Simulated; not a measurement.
# In4P: from a guess to a relaxed structure, part 2 of 2

The task: take a trial cell of In4P to zero force and stress.

DFT PBE, scalar-relativistic, plane waves, PAW. Earlier steps stand in the parts before.

### Step 4. Full relaxation

The end of the coarse run is made exact in the group found at a tolerance of 0.06 Å and reduced to its primitive cell.

input.yaml

```yaml
crystal:
  lattice:
    - [5.3675523893, 0.0, 0.0]
    - [0.0, 5.3675523893, 0.0]
    - [0.0, 0.0, 5.3675523893]
  atoms:
    - { symbol: In, position: [0.5, 0.0, 0.0] }
    - { symbol: In, position: [0.0, 0.5, 0.0] }
    - { symbol: In, position: [0.0, 0.0, 0.5] }
    - { symbol: In, position: [0.5, 0.5, 0.5] }
    - { symbol: P, position: [0.0, 0.0, 0.0] }
basis:
  ecutwfc: 420
kpoints:
  mp_grid: { grid: [8, 8, 8] }
hamiltonian:
  xc: pbe
scf:
  occupations: { method: gaussian, width: 0.1 }
output:
  forces: true
  stress: true
  eigenvalues: true
relax:
  adjacent_minimum: "off"
  f_tol: 0.01
  max_steps: 80
  cell: { stress_tol: 0.05 }
```

Launch:

```sh
> dft run input.yaml --threads 1 --pin off --max-ram 2560MiB --backend cpu --events-out ev --progress --plain --runs-dir out
```

Log:

```text
Warning: RAYON_NUM_THREADS=1 ignored (pool sized by the plan → 1); use --threads N
Engine: dft, x86_64-unknown-linux-gnu
Pseudopotentials: kind: paw
Pseudopotential: In, paw, valence charge 13, recommended cutoff 420 eV (normal), In.paw
Pseudopotential: P, paw, valence charge 5, recommended cutoff 420 eV (normal), P.paw
Functional definition: PBE
  parameter kappa = 0.804
  parameter beta = 0.06672455060314922
  exchange = pbe_x(kappa = kappa, mu = beta*pi^2/3)
  correlation = pbe_c(beta = beta)
Crystal: 5 atoms, lattice volume = 154.643 Å³
Basis set: ecut = 420 eV, 2969 PW (Γ), exchange–correlation on 72×72×72 points (8 copies of the dense FFT grid, shifted against one another)
Bands: 35, of which v1, the nominal top of the filled ones, is band 29 counted from 1 (28 counted from 0)
Symmetry: 48 space group operations
Space group: Pm-3m (ITA 221), of the structure as read, at distance tolerance 5.4e-5 Å
k-points: 35 of 512
Non-local potential: In, projectors of the file, l = 0: 2, l = 1: 2, l = 2: 2, l = 3: 2
Non-local potential: P, projectors of the file, l = 0: 2, l = 1: 2, l = 2: 2
PAW form: soft (Blöchl's): semilocal exchange-correlation on the pseudo side does not see the compensation charge
PAW one-centre angular grid: In, 590 points (default); XC on 64 Gauss nodes
PAW one-centre angular grid: P, 110 points (default); XC on 64 Gauss nodes
Initial density: superposition of atomic densities (neutral atoms: chi_scale 0, normalization atom), corrected by the library's trained network
Initial wavefunctions: pseudopotential atomic-orbital guess
Functional: x = pbe(κ = 0.804, μ = 0.2195149727645171), c = pbe(β = 0.06672455060314922)
SCF iter   1: F=—  HF=-23145.714839 eV  |F-HF|=—  |Δ(HF+E_count)|=         —  Δρ=2.63e-3  dr2=3.30e-2  ethr=1.77e-3  ⟨swp⟩=7.7  Hψ=5254  notcnv=0
preconditioner: auto → Kerker (q_TF=auto, 2.310 Å⁻¹)  [metal: Δε(μ)=0.057 eV  Ē_g=13.641 eV  σ=0.100 eV  W_gap=0.31  n_scr=26 (ndim 8)  ℏωp=22.5 eV  f_vac=0.000  D(μ)=2.24/eV (n_scr^D=6)]
SCF iter   2: F=—  HF=-23145.706444 eV  |F-HF|=—  |Δ(HF+E_count)|=   8.39e-3  Δρ=1.17e-3  dr2=8.21e-3  ethr=5.80e-5  ⟨swp⟩=2.2  Hψ=1989  notcnv=0  defer=1
SCF iter   3: F=—  HF=-23145.704764 eV  |F-HF|=—  |Δ(HF+E_count)|=   1.68e-3  Δρ=5.60e-4  dr2=1.13e-3  ethr=1.44e-5  ⟨swp⟩=2.0  Hψ=1387  notcnv=0  defer=1
SCF iter   4: F=—  HF=-23145.704570 eV  |F-HF|=—  |Δ(HF+E_count)|=   1.94e-4  Δρ=2.07e-4  dr2=1.81e-4  ethr=1.98e-6  ⟨swp⟩=2.2  Hψ=1551  notcnv=0  defer=1
SCF iter   5: F=—  HF=-23145.704554 eV  |F-HF|=—  |Δ(HF+E_count)|=   1.55e-5  Δρ=9.25e-5  dr2=1.62e-5  ethr=3.18e-7  ⟨swp⟩=2.0  Hψ=1349  notcnv=0  defer=1
SCF iter   6: F=—  HF=-23145.704524 eV  |F-HF|=—  |Δ(HF+E_count)|=   3.05e-5  Δρ=1.51e-5  dr2=4.72e-7  ethr=2.85e-8  ⟨swp⟩=2.1  Hψ=2115  notcnv=0  defer=1
SCF iter   7: F=-23145.704524 eV  HF=-23145.704524 eV  |F-HF|=1.42e-8  |Δ(HF+E_count)|=   2.63e-7  Δρ=5.80e-6  dr2=4.37e-8  ethr=1.75e-10  ⟨swp⟩=10.3  Hψ=6114  notcnv=0
SCF 1 converged in 7 iterations: F = -23145.704524 eV  dr2 = 4.37e-8
relax step   1: F+E_penalty+E_count = -23145.70452424 eV  Δ(F+E_penalty+E_count) = +0.000e0 eV  max|allowed force component| = 1.054e-28 eV/Å  Δτ_max = 0.0000 Å  P = -1.485 GPa  Ω = 154.643 Å³  (7 SCF iters, dr2 threshold 1.00e-7 eV, accepted)
Crystal: 5 atoms, lattice volume = 149.103 Å³
Basis set: ecut = 420 eV, 2945 PW (Γ), exchange–correlation on 72×72×72 points (8 copies of the dense FFT grid, shifted against one another)
Initial density: handed on by an earlier stage of this run
Initial wavefunctions: those handed on with the density
iter 1 solved again at ethr=6.44e-6 eV; its pass at ethr=3.10e-3 eV (dr2=3.67e-3 eV) is discarded
SCF iter   1: F=—  HF=-23145.739820 eV  |F-HF|=—  |Δ(HF+E_count)|=         —  Δρ=9.67e-4  dr2=3.68e-3  ethr=6.44e-6  ⟨swp⟩=2.0  Hψ=6512  notcnv=0
preconditioner: auto → Kerker (q_TF=auto, 2.324 Å⁻¹)  [metal: Δε(μ)=0.029 eV  Ē_g=13.725 eV  σ=0.100 eV  W_gap=0.16  n_scr=26 (ndim 8)  ℏωp=23.0 eV  f_vac=0.000  D(μ)=2.12/eV (n_scr^D=6)]
SCF iter   2: F=—  HF=-23145.739104 eV  |F-HF|=—  |Δ(HF+E_count)|=   7.15e-4  Δρ=5.06e-4  dr2=8.98e-4  ethr=6.44e-6  ⟨swp⟩=1.9  Hψ=1321  notcnv=0
SCF iter   3: F=—  HF=-23145.738926 eV  |F-HF|=—  |Δ(HF+E_count)|=   1.78e-4  Δρ=1.21e-4  dr2=2.44e-5  ethr=1.58e-6  ⟨swp⟩=2.0  Hψ=1493  notcnv=0
SCF iter   4: F=—  HF=-23145.738894 eV  |F-HF|=—  |Δ(HF+E_count)|=   3.12e-5  Δρ=2.16e-5  dr2=1.01e-6  ethr=4.28e-8  ⟨swp⟩=2.9  Hψ=2407  notcnv=0
SCF iter   5: F=-23145.738894 eV  HF=-23145.738894 eV  |F-HF|=1.36e-8  |Δ(HF+E_count)|=   7.40e-8  Δρ=6.64e-6  dr2=6.95e-8  ethr=8.77e-10  ⟨swp⟩=7.4  Hψ=5034  notcnv=0
SCF 2 converged in 5 iterations: F = -23145.738894 eV  dr2 = 6.95e-8
relax step   2: F+E_penalty+E_count = -23145.73889441 eV  Δ(F+E_penalty+E_count) = -3.437e-2 eV  max|allowed force component| = 8.228e-29 eV/Å  Δτ_max = 0.0000 Å  P = -0.391 GPa  Ω = 149.103 Å³  energy of the carried Pulay correction = +1.200e-3 eV  (5 SCF iters, dr2 threshold 5.00e-7 eV, accepted)
Crystal: 5 atoms, lattice volume = 147.216 Å³
Basis set: ecut = 420 eV, 2897 PW (Γ), exchange–correlation on 72×72×72 points (8 copies of the dense FFT grid, shifted against one another)
iter 1 solved again at ethr=8.27e-7 eV; its pass at ethr=3.10e-3 eV (dr2=4.72e-4 eV) is discarded
SCF iter   1: F=—  HF=-23145.741562 eV  |F-HF|=—  |Δ(HF+E_count)|=         —  Δρ=3.63e-4  dr2=5.26e-4  ethr=8.27e-7  ⟨swp⟩=3.0  Hψ=6325  notcnv=0
preconditioner: auto → Kerker (q_TF=auto, 2.329 Å⁻¹)  [metal: Δε(μ)=0.017 eV  Ē_g=13.765 eV  σ=0.100 eV  W_gap=0.09  n_scr=26 (ndim 8)  ℏωp=23.1 eV  f_vac=0.000  D(μ)=2.12/eV (n_scr^D=6)]
SCF iter   2: F=—  HF=-23145.741455 eV  |F-HF|=—  |Δ(HF+E_count)|=   1.07e-4  Δρ=1.88e-4  dr2=1.28e-4  ethr=8.27e-7  ⟨swp⟩=1.9  Hψ=1361  notcnv=0
SCF iter   3: F=—  HF=-23145.741405 eV  |F-HF|=—  |Δ(HF+E_count)|=   4.99e-5  Δρ=4.50e-5  dr2=4.19e-6  ethr=2.24e-7  ⟨swp⟩=2.0  Hψ=1491  notcnv=0
SCF iter   4: F=-23145.741405 eV  HF=-23145.741405 eV  |F-HF|=8.96e-8  |Δ(HF+E_count)|=   6.72e-7  Δρ=1.03e-5  dr2=2.10e-7  ethr=6.72e-10  ⟨swp⟩=7.4  Hψ=5836  notcnv=0
SCF 3 converged in 4 iterations: F = -23145.741405 eV  dr2 = 2.10e-7
relax step   3: F+E_penalty+E_count = -23145.74140472 eV  Δ(F+E_penalty+E_count) = -2.510e-3 eV  max|allowed force component| = 3.019e-29 eV/Å  Δτ_max = 0.0000 Å  P = +0.042 GPa  Ω = 147.216 Å³  energy of the carried Pulay correction = +1.619e-3 eV  (4 SCF iters, dr2 threshold 3.83e-7 eV, accepted)
Initial wavefunctions: pseudopotential atomic-orbital guess (no wavefunctions were taken with the density)
iter 1 solved again at ethr=2.33e-7 eV; its pass at ethr=3.10e-3 eV (dr2=1.33e-4 eV) is discarded
SCF iter   1: F=—  HF=-23145.739807 eV  |F-HF|=—  |Δ(HF+E_count)|=         —  Δρ=8.57e-5  dr2=2.24e-6  ethr=2.33e-7  ⟨swp⟩=3.9  Hψ=8582  notcnv=0
preconditioner: auto → Kerker (q_TF=auto, 2.329 Å⁻¹)  [metal: Δε(μ)=0.017 eV  Ē_g=13.769 eV  σ=0.100 eV  W_gap=0.09  n_scr=26 (ndim 8)  ℏωp=23.1 eV  f_vac=0.000  D(μ)=2.12/eV (n_scr^D=6)]
SCF iter   2: F=—  HF=-23145.739786 eV  |F-HF|=—  |Δ(HF+E_count)|=   2.12e-5  Δρ=4.05e-5  dr2=5.01e-7  ethr=3.94e-9  ⟨swp⟩=2.1  Hψ=2211  notcnv=0
SCF iter   3: F=—  HF=-23145.739786 eV  |F-HF|=—  |Δ(HF+E_count)|=   3.67e-7  Δρ=9.61e-6  dr2=6.84e-8  ethr=8.79e-10  ⟨swp⟩=2.2  Hψ=2182  notcnv=0
SCF iter   4: F=—  HF=-23145.739786 eV  |F-HF|=—  |Δ(HF+E_count)|=   8.09e-9  Δρ=1.13e-6  dr2=2.66e-9  ethr=1.20e-10  ⟨swp⟩=2.9  Hψ=2293  notcnv=0
SCF iter   5: F=—  HF=-23145.739786 eV  |F-HF|=—  |Δ(HF+E_count)|=  2.73e-10  Δρ=4.02e-7  dr2=3.60e-10  ethr=4.67e-12  ⟨swp⟩=2.0  Hψ=1439  notcnv=0
SCF iter   6: F=-23145.739786 eV  HF=-23145.739786 eV  |F-HF|=1.09e-11  |Δ(HF+E_count)|=  7.28e-12  Δρ=9.13e-8  dr2=2.01e-11  ethr=1.00e-12  ⟨swp⟩=6.5  Hψ=5404  notcnv=0
SCF 4 converged in 6 iterations: F = -23145.739786 eV  dr2 = 2.01e-11
relax step   4: F+E_penalty+E_count = -23145.73978630 eV  Δ(F+E_penalty+E_count) = +1.618e-3 eV  max|allowed force component| = 1.047e-28 eV/Å  Δτ_max = 0.0000 Å  P = +0.041 GPa  Ω = 147.216 Å³  stress off target by 4.09e-2 GPa  SCF on the basis re-selected at this cell (its energy is not comparable with the rows above)  (6 SCF iters)
basis re-selected at this cell: Δ(F+E_penalty+E_count) = +1.618e-3 eV, ΔP = -0.001 GPa vs the last step (what re-selecting the basis moved, of the pressure what is left beyond the Pulay correction that the steps carried, after the strain that the cell walked since its last selection, with what the two solves' SCF thresholds leave and, on support functions, any second-order correction that the steps lacked; it is no measure of the basis error at this ecutwfc). This SCF's stress stands 4.09e-2 GPa from its target on what of the cell is left free (relax.cell.stress_tol is 5.00e-2 GPa) and its largest allowed force component is 1.05e-28 eV/Å (relax.f_tol is 1.00e-2 eV/Å): within both
SCF converged after 6 iterations
Free energy (F): -23145.739786 eV
Harris-Foulkes:  -23145.739786 eV  (|F-HF|=1.09e-11)
Internal energy: -23145.729172 eV  (E = F + TS)
E sigma→0 (E₀):  -23145.734479 eV
Entropy (-TS):   -0.010614 eV (-2.123 meV/atom)
Fermi energy:    7.765647 eV
--- Per-component energies (eV) ---
  E_band       = -219.465221
  E_kinetic    = 1031.368217
  E_local      = -5029.363984  (includes V_loc(G=0)·N_el)
  E_nonlocal   = 1499.026991
  E_hartree    = 1969.733570
  E_xc         = -922.458101
  E_vxc        = -456.549539  (∫ρ·V_xc dr)
  E_paw        = -17178.018752  (= ΣΔE_a)
  E_vpaw       = -1203.414055  (= ΣTr[D̂ρ^β])
  E_aug_tail   = 0.000106  (compensation charges beyond the density's cutoff)
  E_ewald      = -4516.017219
  E_smearing   = -0.010614  (= −TS)
  E_closure    = -0.000000  (closes the sum)
  Σ components = -23145.739786   (vs F -23145.739786, Δ=0.00e0)
--- Forces (eV/Å), atoms counted from 1 ---
  atom   1  In    -0.00000000    -0.00000000     0.00000000
  atom   2  In    -0.00000000     0.00000000    -0.00000000
  atom   3  In     0.00000000    -0.00000000     0.00000000
  atom   4  In     0.00000000    -0.00000000    -0.00000000
  atom   5  P      0.00000000    -0.00000000     0.00000000
  max |Σ_I F_I| component: 1.07e-28 eV/Å
--- Stress (GPa, compression-positive) ---
        0.040929       0.000000      -0.000000
        0.000000       0.040929       0.000000
       -0.000000       0.000000       0.040929
  P = ⅓ Tr σ = 0.0409 GPa (0.409 kbar)
--- Band table (eV; the first three rows and the last of 35) ---
  k-point 0: bands = ["-7.5118", "-7.0166", "-7.0166", "-7.0166", "-6.9542", "-6.9542", "-6.9312", "-6.9312", "-6.9221", "-6.9221", "-6.9221", "-6.8308", "-6.7947", "-6.7947", "-6.7947", "-6.7180", "-6.7180", "-6.6982", "-6.6982", "-6.6982", "-3.4890", "2.0657", "3.2822", "3.2822", "3.2822", "4.2600", "4.2600", "6.6962", "8.2207", "8.2207", "8.2207", "10.7101", "10.7101", "10.7101", "12.7694"]
  k-point 1: bands = ["-7.4904", "-7.0144", "-7.0090", "-7.0090", "-6.9543", "-6.9499", "-6.9379", "-6.9303", "-6.9243", "-6.9183", "-6.9183", "-6.8341", "-6.8033", "-6.8033", "-6.7947", "-6.7197", "-6.7192", "-6.7035", "-6.7035", "-6.6983", "-3.4791", "1.7812", "3.0525", "3.3279", "3.3279", "4.2860", "4.9704", "6.3096", "8.1652", "8.1652", "8.7335", "10.2975", "10.4415", "10.4415", "12.8184"]
  k-point 2: bands = ["-7.4343", "-7.0084", "-6.9870", "-6.9870", "-6.9718", "-6.9410", "-6.9391", "-6.9300", "-6.9273", "-6.9085", "-6.9085", "-6.8434", "-6.8274", "-6.8274", "-6.7947", "-6.7239", "-6.7223", "-6.7168", "-6.7168", "-6.6985", "-3.4539", "1.1869", "3.0989", "3.4454", "3.4454", "4.3521", "5.1364", "6.7847", "7.9682", "7.9682", "9.5884", "9.6277", "10.1783", "10.1783", "12.8982"]
  k-point 34: bands = ["-7.0735", "-7.0735", "-7.0735", "-6.9585", "-6.9448", "-6.9448", "-6.9448", "-6.9096", "-6.9096", "-6.9096", "-6.8997", "-6.8997", "-6.8182", "-6.8182", "-6.8182", "-6.7235", "-6.7235", "-6.7235", "-6.7089", "-6.7089", "-3.5152", "1.6708", "1.6708", "1.6708", "3.4685", "5.2509", "5.2509", "5.2509", "9.7370", "9.7370", "9.7370", "11.2010", "11.2010", "11.4277", "13.0563"]
--- Relaxed structure (3 steps of the walk, 3 accepted, 1 SCFs on fresh bases) ---
  F+E_penalty+E_count = -23145.73978630 eV   max|allowed force component| = 1.047e-28 eV/Å   (the final SCF, on the basis selected at the relaxed cell)
  cell:  # Å, volume = 147.2162 Å³
    - [5.280218382349585, -7.623472696532808e-34, 5.135813185032629e-34]
    - [-5.055566104016494e-34, 5.280218382349585, 1.2839532962581572e-34]
    - [5.135813185032629e-34, 1.2839532962581572e-34, 5.280218382349585]
  atoms:
    - { symbol: In, position: [0.49999999999999994, -1.121280361588189e-37, 2.9900809603187506e-37] }
    - { symbol: In, position: [3.229287437334064e-35, 0.49999999999999994, -4.4851214406958225e-37] }
    - { symbol: In, position: [2.930279341293204e-35, -2.7284488762093633e-36, 0.49999999999999994] }
    - { symbol: In, position: [0.49999999999999994, 0.49999999999999994, 0.49999999999999994] }
    - { symbol: P, position: [1.1362307649876799e-35, -2.5415688164233093e-36, -3.4385931044754516e-36] }
```

It took 98 s on 1 thread of Intel Xeon at 2.50GHz (Skylake/Cascade Lake), shared host; peak memory 0.49 GiB.

Relaxation path:

```
step  E - E(step 1) (eV/cell)  largest force component (eV/Å)  pressure (GPa)  volume (Å³)
   1                   0.0000                          0.0000           -1.49       154.64
   2                  -0.0344                          0.0000           -0.39       149.10
   3                  -0.0369                          0.0000            0.04       147.22
   4                  -0.0353                          0.0000            0.04       147.22
```

Step 1 is the start. Step 4 repeats the geometry before it on a plane-wave basis chosen anew for that cell, so its energy need not be comparable with the rows above.

|  | before | after | change |
| --- | --- | --- | --- |
| a (Å) | 5.368 | 5.280 | -1.6 % |
| b (Å) | 5.368 | 5.280 | -1.6 % |
| c (Å) | 5.368 | 5.280 | -1.6 % |
| volume (Å³/atom) | 30.93 | 29.44 | -4.8 % |
| shortest distance (Å) | 2.684 | 2.640 | -1.6 % |
| space group (0.01 Å) | Pm-3m | Pm-3m | same |

The run keeps the 48 symmetry operations of the start, so it could not have lowered the symmetry.

### Step 5. What came out

What follows sums up all 2 parts. Changes of volume or cell count from the first structure of part 1.

| quantity | value |
| --- | --- |
| symmetry at the end (tolerance 0.05 Å) | space group Pm-3m (No. 221) |
| conventional cell | a = 5.280 Å, b = 5.280 Å, c = 5.280 Å, α = 90.00°, β = 90.00°, γ = 90.00° |
| volume | 29.44 Å³/atom |
| energy over the elements, black P | +0.26 eV/atom |
| gap on the mesh | none (metal) |

**Reading.** The space group Pm-3m (No. 221) is kept, and the volume per atom grows by 22.3 % from the first guess. With a positive formation energy it can't be a ground state. No finished test with a distortion of lower symmetry is shown, so the end may be a saddle point.
